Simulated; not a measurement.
# Al: further runs on a relaxed guess, part 2 of 4

The task, for Al: compute bands, density of states and charges, tighten the relaxation, compute its phonons and get its elastic tensor.

DFT PBE, scalar-relativistic, plane waves, PAW.

## (4) Tight relaxation for the response runs, on the response runs' mesh and smearing

The input, input.yaml:

```yaml
crystal:
  lattice:
    - [2.8711973917, 0.0, 0.0]
    - [-1.4355986959, 2.4865298805, 0.0]
    - [0.0, 0.0, 11.6013539535]
  atoms:
    - { symbol: Al, position: [0.6666666667, 0.3333333333, 0.8013350544] }
    - { symbol: Al, position: [0.0, 0.0, 0.0] }
    - { symbol: Al, position: [0.3333333333, 0.6666666667, 0.1986649456] }
    - { symbol: Al, position: [0.6666666667, 0.3333333333, 0.3988832526] }
    - { symbol: Al, position: [0.3333333333, 0.6666666667, 0.6011167474] }
basis:
  ecutwfc: 420
kpoints:
  mp_grid: { grid: [18, 18, 4] }
hamiltonian:
  xc: pbe
scf:
  occupations: { method: fermi_dirac, width: 0.15 }
output:
  forces: true
  stress: true
  eigenvalues: true
  write_density: true
  write_potential: true
  elf: true
  volumetric_format: npy
relax:
  adjacent_minimum: "off"
  f_tol: 0.001
  max_steps: 60
  cell: { stress_tol: 0.01 }
```

Started as:

```sh
> dft run input.yaml --threads 1 --pin off --max-ram 2048MiB --backend cpu --events-out ev --progress --plain --runs-dir out
```

Log:

```text
Warning: RAYON_NUM_THREADS=1 ignored (pool sized by the plan → 1); use --threads N
Engine: dft, aarch64-unknown-linux-gnu
Pseudopotentials: kind: paw
Pseudopotential: Al, paw, valence charge 3, recommended cutoff 420 eV (normal), Al.paw
Functional definition: PBE
  parameter kappa = 0.804
  parameter beta = 0.06672455060314922
  exchange = pbe_x(kappa = kappa, mu = beta*pi^2/3)
  correlation = pbe_c(beta = beta)
Crystal: 5 atoms, lattice volume = 82.826 Å³
Basis set: ecut = 420 eV, 1599 PW (Γ), exchange–correlation on 40×40×160 points (8 copies of the dense FFT grid, shifted against one another)
Bands: 13, of which v1, the nominal top of the filled ones, is band 8 counted from 1 (7 counted from 0)
Symmetry: 12 space group operations
Space group: P-3m1 (ITA 164), of the structure as read, at distance tolerance 4.4e-5 Å
k-points: 138 of 1296
Non-local potential: Al, projectors of the file, l = 0: 2, l = 1: 2, l = 2: 1
PAW form: soft (Blöchl's): semilocal exchange-correlation on the pseudo side does not see the compensation charge
PAW one-centre angular grid: Al, 110 points (default); XC on 64 Gauss nodes
Initial density: superposition of atomic densities (neutral atoms: chi_scale 0, normalization atom), corrected by the library's trained network
Initial wavefunctions: pseudopotential atomic-orbital guess
Functional: x = pbe(κ = 0.804, μ = 0.2195149727645171), c = pbe(β = 0.06672455060314922)
SCF iter   1: F=—  HF=-2687.533514 eV  |F-HF|=—  |Δ(HF+E_count)|=         —  Δρ=1.20e-3  dr2=4.21e-3  ethr=1.77e-3  ⟨swp⟩=8.4  Hψ=32315  notcnv=0  defer=19
automatic band count: the SCF goes on with 18 bands, as 13 were too few: the levels above may hold too much charge
preconditioner: auto → none  [metal: Δε(μ)=0.010 eV  Ē_g=9.035 eV  σ=0.150 eV  W_gap=0.02  n_scr=6 (ndim 8)  ℏωp=15.8 eV  f_vac=0.000  D(μ)=2.04/eV (n_scr^D=6)  sad-step TF]
SCF iter   2: F=—  HF=-2687.533475 eV  |F-HF|=—  |Δ(HF+E_count)|=   3.83e-5  Δρ=7.60e-4  dr2=3.05e-3  ethr=2.81e-5  ⟨swp⟩=1.0  Hψ=3590  notcnv=0  defer=17
SCF iter   3: F=—  HF=-2687.533769 eV  |F-HF|=—  |Δ(HF+E_count)|=   2.94e-4  Δρ=6.02e-4  dr2=8.25e-3  ethr=2.04e-5  ⟨swp⟩=1.0  Hψ=2293  notcnv=0  defer=17  recentre
SCF iter   4: F=—  HF=-2687.533306 eV  |F-HF|=—  |Δ(HF+E_count)|=   4.63e-4  Δρ=3.32e-4  dr2=6.71e-4  ethr=2.04e-5  ⟨swp⟩=1.0  Hψ=2290  notcnv=0  defer=17
SCF iter   5: F=—  HF=-2687.533259 eV  |F-HF|=—  |Δ(HF+E_count)|=   4.61e-5  Δρ=7.66e-5  dr2=2.38e-5  ethr=4.48e-6  ⟨swp⟩=1.0  Hψ=2287  notcnv=0  defer=17
SCF iter   6: F=—  HF=-2687.533355 eV  |F-HF|=—  |Δ(HF+E_count)|=   9.52e-5  Δρ=1.31e-5  dr2=1.28e-6  ethr=1.59e-7  ⟨swp⟩=1.0  Hψ=2357  notcnv=0  defer=18
SCF iter   7: F=—  HF=-2687.533355 eV  |F-HF|=—  |Δ(HF+E_count)|=   1.09e-7  Δρ=4.77e-6  dr2=1.03e-7  ethr=8.52e-9  ⟨swp⟩=1.2  Hψ=2412  notcnv=0  defer=18
SCF iter   8: F=-2687.533355 eV  HF=-2687.533355 eV  |F-HF|=1.18e-9  |Δ(HF+E_count)|=   1.85e-8  Δρ=1.64e-6  dr2=3.04e-9  ethr=6.67e-10  ⟨swp⟩=11.8  Hψ=12858  notcnv=0
SCF 1 converged in 8 iterations: F = -2687.533355 eV  dr2 = 3.04e-9
relax step   1: F+E_penalty+E_count = -2687.53335459 eV  Δ(F+E_penalty+E_count) = +0.000e0 eV  max|allowed force component| = 3.635e-3 eV/Å  Δτ_max = 0.0000 Å  P = +0.083 GPa  Ω = 82.826 Å³  (8 SCF iters, dr2 threshold 1.00e-7 eV, accepted)
Crystal: 5 atoms, lattice volume = 82.930 Å³
Basis set: ecut = 420 eV, 1611 PW (Γ), exchange–correlation on 40×40×160 points (8 copies of the dense FFT grid, shifted against one another)
Bands: 18, of which v1, the nominal top of the filled ones, is band 8 counted from 1 (7 counted from 0)
Initial density: handed on by an earlier stage of this run
Initial wavefunctions: those handed on with the density
iter 1 solved again at ethr=3.08e-7 eV; its pass at ethr=3.10e-3 eV (dr2=4.62e-5 eV) is discarded
SCF iter   1: F=—  HF=-2687.533617 eV  |F-HF|=—  |Δ(HF+E_count)|=         —  Δρ=2.10e-4  dr2=4.92e-5  ethr=3.08e-7  ⟨swp⟩=2.5  Hψ=16578  notcnv=0
preconditioner: auto → none  [metal: Δε(μ)=0.002 eV  Ē_g=9.031 eV  σ=0.150 eV  W_gap=0.00  n_scr=6 (ndim 8)  ℏωp=15.8 eV  f_vac=0.000  D(μ)=2.05/eV (n_scr^D=6)]
SCF iter   2: F=—  HF=-2687.533693 eV  |F-HF|=—  |Δ(HF+E_count)|=   7.60e-5  Δρ=8.61e-5  dr2=9.02e-6  ethr=3.08e-7  ⟨swp⟩=1.0  Hψ=2484  notcnv=0
SCF iter   3: F=—  HF=-2687.533692 eV  |F-HF|=—  |Δ(HF+E_count)|=   1.40e-6  Δρ=3.51e-5  dr2=6.87e-6  ethr=6.01e-8  ⟨swp⟩=2.1  Hψ=2961  notcnv=0
iter 4 did not close the SCF: its close was put off for the readings that it lacked (scf_convergence_deferred on its scf_iter line)
SCF iter   4: F=-2687.533690 eV  HF=-2687.533690 eV  |F-HF|=3.71e-8  |Δ(HF+E_count)|=   1.48e-6  Δρ=3.05e-6  dr2=4.08e-8  ethr=4.58e-8  ⟨swp⟩=1.4  Hψ=2633  notcnv=0
iter 5 did not close the SCF: its close was put off for the readings that it lacked (scf_convergence_deferred on its scf_iter line)
SCF iter   5: F=-2687.533690 eV  HF=-2687.533690 eV  |F-HF|=7.89e-9  |Δ(HF+E_count)|=   2.15e-9  Δρ=1.82e-6  dr2=9.24e-9  ethr=2.72e-10  ⟨swp⟩=1.9  Hψ=2895  notcnv=0
SCF iter   6: F=-2687.533690 eV  HF=-2687.533690 eV  |F-HF|=9.17e-10  |Δ(HF+E_count)|=  7.93e-10  Δρ=6.70e-7  dr2=1.11e-9  ethr=6.16e-11  ⟨swp⟩=4.9  Hψ=9661  notcnv=0
SCF 2 converged in 6 iterations: F = -2687.533690 eV  dr2 = 1.11e-9
relax step   2: F+E_penalty+E_count = -2687.53369002 eV  Δ(F+E_penalty+E_count) = -3.354e-4 eV  max|allowed force component| = 8.967e-4 eV/Å  Δτ_max = 0.0006 Å  P = -0.022 GPa  Ω = 82.930 Å³  energy of the carried Pulay correction = -4.540e-5 eV  (6 SCF iters, dr2 threshold 3.30e-7 eV, accepted)
Crystal: 5 atoms, lattice volume = 82.858 Å³
iter 1 solved again at ethr=1.51e-7 eV; its pass at ethr=3.10e-3 eV (dr2=2.26e-5 eV) is discarded
SCF iter   1: F=—  HF=-2687.533699 eV  |F-HF|=—  |Δ(HF+E_count)|=         —  Δρ=1.42e-4  dr2=2.39e-5  ethr=1.51e-7  ⟨swp⟩=2.4  Hψ=16319  notcnv=0
preconditioner: auto → none  [metal: Δε(μ)=0.010 eV  Ē_g=9.039 eV  σ=0.150 eV  W_gap=0.02  n_scr=6 (ndim 8)  ℏωp=15.8 eV  f_vac=0.000  D(μ)=2.06/eV (n_scr^D=6)]
SCF iter   2: F=—  HF=-2687.533779 eV  |F-HF|=—  |Δ(HF+E_count)|=   7.99e-5  Δρ=5.93e-5  dr2=6.04e-6  ethr=1.51e-7  ⟨swp⟩=1.0  Hψ=2484  notcnv=0
SCF iter   3: F=—  HF=-2687.533778 eV  |F-HF|=—  |Δ(HF+E_count)|=   1.77e-6  Δρ=2.40e-5  dr2=6.54e-6  ethr=4.03e-8  ⟨swp⟩=1.1  Hψ=2581  notcnv=0
SCF iter   4: F=—  HF=-2687.533777 eV  |F-HF|=—  |Δ(HF+E_count)|=   5.17e-7  Δρ=5.39e-6  dr2=2.64e-7  ethr=4.03e-8  ⟨swp⟩=1.0  Hψ=2484  notcnv=0
iter 5 did not close the SCF: its close was put off for the readings that it lacked (scf_convergence_deferred on its scf_iter line)
SCF iter   5: F=-2687.533777 eV  HF=-2687.533777 eV  |F-HF|=6.10e-10  |Δ(HF+E_count)|=   3.52e-8  Δρ=1.60e-6  dr2=1.71e-9  ethr=1.76e-9  ⟨swp⟩=1.0  Hψ=2492  notcnv=0
SCF iter   6: F=-2687.533777 eV  HF=-2687.533777 eV  |F-HF|=9.46e-11  |Δ(HF+E_count)|=  1.26e-10  Δρ=3.39e-7  dr2=1.57e-10  ethr=1.14e-11  ⟨swp⟩=4.4  Hψ=9892  notcnv=0
SCF 3 converged in 6 iterations: F = -2687.533777 eV  dr2 = 1.57e-10
relax step   3: F+E_penalty+E_count = -2687.53377697 eV  Δ(F+E_penalty+E_count) = -8.695e-5 eV  max|allowed force component| = 1.844e-3 eV/Å  Δτ_max = 0.0004 Å  P = +0.042 GPa  Ω = 82.858 Å³  energy of the carried Pulay correction = -1.404e-5 eV  (6 SCF iters, dr2 threshold 1.62e-8 eV, accepted)
Crystal: 5 atoms, lattice volume = 82.903 Å³
iter 1 solved again at ethr=1.20e-8 eV; its pass at ethr=3.10e-3 eV (dr2=1.80e-6 eV) is discarded
SCF iter   1: F=—  HF=-2687.533681 eV  |F-HF|=—  |Δ(HF+E_count)|=         —  Δρ=2.37e-5  dr2=1.89e-6  ethr=1.20e-8  ⟨swp⟩=2.4  Hψ=16428  notcnv=0
preconditioner: auto → none  [metal: Δε(μ)=0.009 eV  Ē_g=9.036 eV  σ=0.150 eV  W_gap=0.01  n_scr=6 (ndim 8)  ℏωp=15.8 eV  f_vac=0.000  D(μ)=2.06/eV (n_scr^D=6)]
SCF iter   2: F=—  HF=-2687.533765 eV  |F-HF|=—  |Δ(HF+E_count)|=   8.43e-5  Δρ=1.25e-5  dr2=1.14e-6  ethr=1.20e-8  ⟨swp⟩=2.6  Hψ=3486  notcnv=0
SCF iter   3: F=—  HF=-2687.533765 eV  |F-HF|=—  |Δ(HF+E_count)|=   1.51e-7  Δρ=5.93e-6  dr2=9.79e-8  ethr=7.60e-9  ⟨swp⟩=1.0  Hψ=2484  notcnv=0
SCF iter   4: F=—  HF=-2687.533765 eV  |F-HF|=—  |Δ(HF+E_count)|=   1.89e-8  Δρ=3.27e-6  dr2=1.00e-7  ethr=6.53e-10  ⟨swp⟩=1.0  Hψ=2490  notcnv=0
iter 5 did not close the SCF: its close was put off for the readings that it lacked (scf_convergence_deferred on its scf_iter line)
SCF iter   5: F=-2687.533765 eV  HF=-2687.533765 eV  |F-HF|=7.04e-10  |Δ(HF+E_count)|=   1.25e-8  Δρ=5.24e-7  dr2=7.62e-10  ethr=6.53e-10  ⟨swp⟩=1.0  Hψ=2484  notcnv=0
SCF iter   6: F=-2687.533765 eV  HF=-2687.533765 eV  |F-HF|=6.37e-12  |Δ(HF+E_count)|=  2.47e-10  Δρ=9.48e-8  dr2=1.23e-11  ethr=5.08e-12  ⟨swp⟩=4.1  Hψ=9050  notcnv=0
SCF 4 converged in 6 iterations: F = -2687.533765 eV  dr2 = 1.23e-11
relax step   4: F+E_penalty+E_count = -2687.53376463 eV  Δ(F+E_penalty+E_count) = +1.235e-5 eV  max|allowed force component| = 5.660e-5 eV/Å  Δτ_max = 0.0003 Å  P = +0.001 GPa  Ω = 82.903 Å³  energy of the carried Pulay correction = -3.336e-5 eV  (6 SCF iters, dr2 threshold 5.18e-9 eV, accepted)
Initial wavefunctions: pseudopotential atomic-orbital guess (no wavefunctions were taken with the density)
iter 1 solved again at ethr=9.35e-8 eV; its pass at ethr=3.10e-3 eV (dr2=1.40e-5 eV) is discarded
SCF iter   1: F=—  HF=-2687.533722 eV  |F-HF|=—  |Δ(HF+E_count)|=         —  Δρ=5.26e-6  dr2=1.04e-8  ethr=9.35e-8  ⟨swp⟩=2.4  Hψ=24080  notcnv=0
SCF iter   2: F=—  HF=-2687.533806 eV  |F-HF|=—  |Δ(HF+E_count)|=   8.46e-5  Δρ=3.16e-6  dr2=1.24e-8  ethr=6.94e-11  ⟨swp⟩=2.7  Hψ=4255  notcnv=0
SCF iter   3: F=—  HF=-2687.533806 eV  |F-HF|=—  |Δ(HF+E_count)|=   1.92e-9  Δρ=2.19e-6  dr2=1.41e-9  ethr=6.94e-11  ⟨swp⟩=1.0  Hψ=2484  notcnv=0
SCF iter   4: F=—  HF=-2687.533806 eV  |F-HF|=—  |Δ(HF+E_count)|=   2.42e-9  Δρ=1.20e-6  dr2=1.67e-9  ethr=9.41e-12  ⟨swp⟩=1.0  Hψ=2484  notcnv=0
SCF iter   5: F=—  HF=-2687.533806 eV  |F-HF|=—  |Δ(HF+E_count)|=  9.49e-10  Δρ=2.88e-7  dr2=3.91e-10  ethr=9.41e-12  ⟨swp⟩=1.0  Hψ=2484  notcnv=0
SCF iter   6: F=—  HF=-2687.533806 eV  |F-HF|=—  |Δ(HF+E_count)|=  2.18e-11  Δρ=4.15e-8  dr2=4.55e-12  ethr=2.61e-12  ⟨swp⟩=1.2  Hψ=2567  notcnv=0
SCF iter   7: F=-2687.533806 eV  HF=-2687.533806 eV  |F-HF|=9.09e-13  |Δ(HF+E_count)|=  1.82e-12  Δρ=1.33e-8  dr2=2.08e-13  ethr=1.00e-12  ⟨swp⟩=5.0  Hψ=6823  notcnv=0
SCF 5 converged in 7 iterations: F = -2687.533806 eV  dr2 = 2.08e-13
relax step   5: F+E_penalty+E_count = -2687.53380619 eV  Δ(F+E_penalty+E_count) = -4.156e-5 eV  max|allowed force component| = 6.352e-5 eV/Å  Δτ_max = 0.0000 Å  P = +0.002 GPa  Ω = 82.903 Å³  stress off target by 4.57e-3 GPa  SCF on the basis re-selected at this cell (its energy is not comparable with the rows above)  (7 SCF iters)
basis re-selected at this cell: Δ(F+E_penalty+E_count) = -4.156e-5 eV, ΔP = +0.001 GPa vs the last step (what re-selecting the basis moved, of the pressure what is left beyond the Pulay correction that the steps carried, after the strain that the cell walked since its last selection, with what the two solves' SCF thresholds leave and, on support functions, any second-order correction that the steps lacked; it is no measure of the basis error at this ecutwfc). This SCF's stress stands 4.57e-3 GPa from its target on what of the cell is left free (relax.cell.stress_tol is 1.00e-2 GPa) and its largest allowed force component is 6.35e-5 eV/Å (relax.f_tol is 1.00e-3 eV/Å): within both
SCF converged after 7 iterations
Free energy (F): -2687.533806 eV
Harris-Foulkes:  -2687.533806 eV  (|F-HF|=9.09e-13)
Internal energy: -2687.381584 eV  (E = F + TS)
E sigma→0 (E₀):  -2687.457695 eV
Entropy (-TS):   -0.152222 eV (-30.444 meV/atom)
Fermi energy:    7.882199 eV
--- Per-component energies (eV) ---
  E_band       = 52.395204
  E_kinetic    = 113.477605
  E_local      = 48.986950  (includes V_loc(G=0)·N_el)
  E_nonlocal   = 51.692815
  E_hartree    = 0.536321
  E_xc         = -198.500285
  E_vxc        = -144.565085  (∫ρ·V_xc dr)
  E_paw        = -2336.642558  (= ΣΔE_a)
  E_vpaw       = -18.269712  (= ΣTr[D̂ρ^β])
  E_aug_tail   = -0.000011  (compensation charges beyond the density's cutoff)
  E_ewald      = -366.932421
  E_smearing   = -0.152222  (= −TS)
  E_closure    = 0.000000  (closes the sum)
  Σ components = -2687.533806   (vs F -2687.533806, Δ=0.00e0)
--- Forces (eV/Å), atoms counted from 1 ---
  atom   1  Al     0.00000000     0.00000000    -0.00000450
  atom   2  Al    -0.00000000     0.00000000     0.00000000
  atom   3  Al    -0.00000000    -0.00000000     0.00000450
  atom   4  Al    -0.00000000    -0.00000000     0.00006352
  atom   5  Al     0.00000000     0.00000000    -0.00006352
  max |Σ_I F_I| component: 2.31e-18 eV/Å
--- Stress (GPa, compression-positive) ---
        0.000311       0.000000       0.000000
        0.000000       0.000311      -0.000000
        0.000000      -0.000000       0.004566
  P = ⅓ Tr σ = 0.0017 GPa (0.017 kbar)
--- Band table (eV; the first three rows and the last of 138) ---
  k-point 0: bands = ["-3.2033", "-2.1214", "-2.1079", "1.0704", "1.1178", "6.2854", "6.3262", "13.2881", "13.2886", "18.4491", "18.4491", "18.5858", "18.5858", "19.2900", "19.2900", "19.3125", "19.3125", "19.4477"]
  k-point 1: bands = ["-3.1358", "-2.5878", "-1.5078", "0.0986", "2.2129", "4.8286", "7.8969", "11.3969", "15.2512", "18.5024", "18.5024", "18.6346", "18.6346", "18.9405", "18.9405", "19.1411", "19.1424", "19.1424"]
  k-point 2: bands = ["-2.9628", "-2.8962", "-0.7749", "-0.7637", "3.3495", "3.5721", "9.5922", "9.6002", "17.2150", "17.2736", "18.6313", "18.6313", "18.7004", "18.7004", "18.7252", "18.7252", "18.9494", "18.9494"]
  k-point 137: bands = ["4.7601", "4.7601", "4.7958", "4.7958", "4.8326", "4.9576", "6.3767", "6.3767", "6.6212", "7.3159", "7.5460", "7.5460", "10.6671", "10.6671", "11.0949", "11.3135", "11.6730", "11.6730"]
--- Relaxed structure (4 steps of the walk, 4 accepted, 1 SCFs on fresh bases) ---
  F+E_penalty+E_count = -2687.53380619 eV   max|allowed force component| = 6.352e-5 eV/Å   (the final SCF, on the basis selected at the relaxed cell)
  cell:  # Å, volume = 82.9026 Å³
    - [2.866373811708445, 2.8819008308740672e-11, 2.0375276390222087e-19]
    - [-1.4331869058791806, 2.4823525376675373, -1.0187638195342804e-19]
    - [8.232829758981302e-19, -2.5220695399958913e-30, 11.651233277174722]
  atoms:
    - { symbol: Al, position: [0.6666666666666666, 0.3333333333333333, 0.8013751228640507] }
    - { symbol: Al, position: [4.3485229767393526e-35, 1.5490905292894075e-35, 7.24454326306137e-71] }
    - { symbol: Al, position: [0.33333333333333326, 0.6666666666666666, 0.19862487713594917] }
    - { symbol: Al, position: [0.6666666666666666, 0.3333333333333333, 0.3989012411012733] }
    - { symbol: Al, position: [0.33333333333333326, 0.6666666666666666, 0.6010987588987267] }
```

Wall time 56 s (1 thread of Arm Neoverse V1, shared host); peak memory 0.45 GiB.

Step by step:

| step | E - E(step 1) (eV/cell) | largest force component (eV/Å) | pressure (GPa) | volume (Å³) |
| --- | --- | --- | --- | --- |
| 1 | 0.0000 | 0.0036 | 0.08 | 82.83 |
| 2 | -0.0003 | 0.0009 | -0.02 | 82.93 |
| 3 | -0.0004 | 0.0018 | 0.04 | 82.86 |
| 4 | -0.0004 | 0.0001 | 0.00 | 82.90 |
| 5 | -0.0005 | 0.0001 | 0.00 | 82.90 |

Step 1 is the start. Step 5 repeats the geometry before it on a plane-wave basis chosen anew for that cell, so its energy need not be comparable with the rows above.

|  | before | after | change |
| --- | --- | --- | --- |
| a (Å) | 2.871 | 2.866 | -0.2 % |
| b (Å) | 2.871 | 2.866 | -0.2 % |
| c (Å) | 11.601 | 11.651 | +0.4 % |
| volume (Å³/atom) | 16.57 | 16.58 | +0.1 % |
| shortest distance (Å) | 2.839 | 2.845 | +0.2 % |
| space group (0.01 Å) | P-3m1 | P-3m1 | same |

The run keeps the 12 symmetry operations of the start, so it could not have lowered the symmetry.

Density in a lattice plane of the grid's cell (edges 2.87 and 11.65 Å, at 0.333 of the third edge), which holds Al.

Ten even steps from ' ' (0.06 e/Å³) to '@' (0.22 e/Å³):
```
%%%%%%%%%%%%
##**##@@@@@@
@@##@@##--##
@@%%@@::  ::
%%##%%##==##
##**##%%@@%%
%%%%%%%%##%%
@@%%@@@@##@@
%%%%%%%%##%%
##**##%%@@%%
%%##%%##==##
@@%%@@::  ::
%%##%%##==##
##**##%%@@%%
%%%%%%%%%%%%
@@%%@@%%##%%
@@@@@@**==**
##@@##==--==
%%@@%%**==**
@@%%@@%%##%%
```
Columns run along the first of these edges and rows up along the second, over one cell in 6 and 20 even steps from the bottom left corner. Atoms in the plane (fractional): Al at (0.67, 0.80), Al at (0.67, 0.40).

ELF in the same plane.

Ten even steps from ' ' (0.07) to '@' (0.65):
```
%%##%%@@%%@@
##**##@@@@@@
%%##%%==  ==
@@@@@@  --  
%%##%%++..++
##**##%%@@%%
%%%%%%%%##%%
@@##@@%%##@@
%%%%%%%%##%%
##**##%%@@%%
%%##%%++..++
@@@@@@  ==  
%%##%%==  ==
##**##@@@@@@
%%##%%@@%%@@
@@##@@@@%%@@
%%@@%%**==**
##@@##==::==
%%@@%%**==**
@@##@@@@%%@@
```
Columns run along the first of these edges and rows up along the second, over one cell in 6 and 20 even steps from the bottom left corner. Atoms in the plane (fractional): Al at (0.67, 0.80), Al at (0.67, 0.40).

Both are smooth fields of the valence electrons: close to the nuclei they are not physical.

Outside the cores ELF peaks at 0.66 beside Al, off the lines to its neighbours, 1.1 Å from Al; 0.64 on the Al–Al line, 1.1 Å from Al.

## (5) Changing settings: eigensolver.kind davidson

input.yaml, as its differences from that of step 4:

```diff
@@ -19,10 +19,7 @@
   occupations: { method: fermi_dirac, width: 0.15 }
+  eigensolver: { kind: davidson }
 output:
   forces: true
+  eigenvalues: true
   stress: true
-  eigenvalues: true
-  write_density: true
-  write_potential: true
-  elf: true
-  volumetric_format: npy
 relax:
```

Started as:

```sh
> dft run input.yaml --threads 1 --pin off --max-ram 2048MiB --backend cpu --events-out ev --progress --plain --runs-dir out
```

Log, cut to the lines that bear on the results:

```text
Warning: RAYON_NUM_THREADS=1 ignored (pool sized by the plan → 1); use --threads N
[...]
[... 3 set-up lines as earlier in the session ...]
[...]
Crystal: 5 atoms, lattice volume = 82.826 Å³
Basis set: ecut = 420 eV, 1599 PW (Γ), exchange–correlation on 40×40×160 points (8 copies of the dense FFT grid, shifted against one another)
[...]
    - [8.233669355507171e-19, -2.886630576955119e-30, 11.65123896405537]
  atoms:
    - { symbol: Al, position: [0.6666666666666665, 0.3333333333333333, 0.8013747678757709] }
    - { symbol: Al, position: [9.794442496166635e-34, 2.7088913802476287e-35, 2.3182538441796384e-69] }
    - { symbol: Al, position: [0.3333333333333333, 0.6666666666666666, 0.19862523212422906] }
    - { symbol: Al, position: [0.6666666666666665, 0.3333333333333333, 0.39890172003514823] }
    - { symbol: Al, position: [0.3333333333333333, 0.6666666666666666, 0.6010982799648518] }
```

Wall time 63 s (1 thread of Arm Neoverse V1, shared host); peak memory 0.4 GiB.

| run | ending | energy change | pressure (GPa) | gap (eV) | force (eV/Å) | cycles | time |
| --- | --- | --- | --- | --- | --- | --- | --- |
| step 4 | converged | 0 | 0.0 | 0.00 | 0.00 | 33 | 56 s |
| variant | converged | 0.0 meV/atom | 0.0 | 0.00 | 0.00 | 32 | 63 s |

The changed solver doesn't alter the result here (within 0.5 meV/atom).

[end of part 2 of 4]
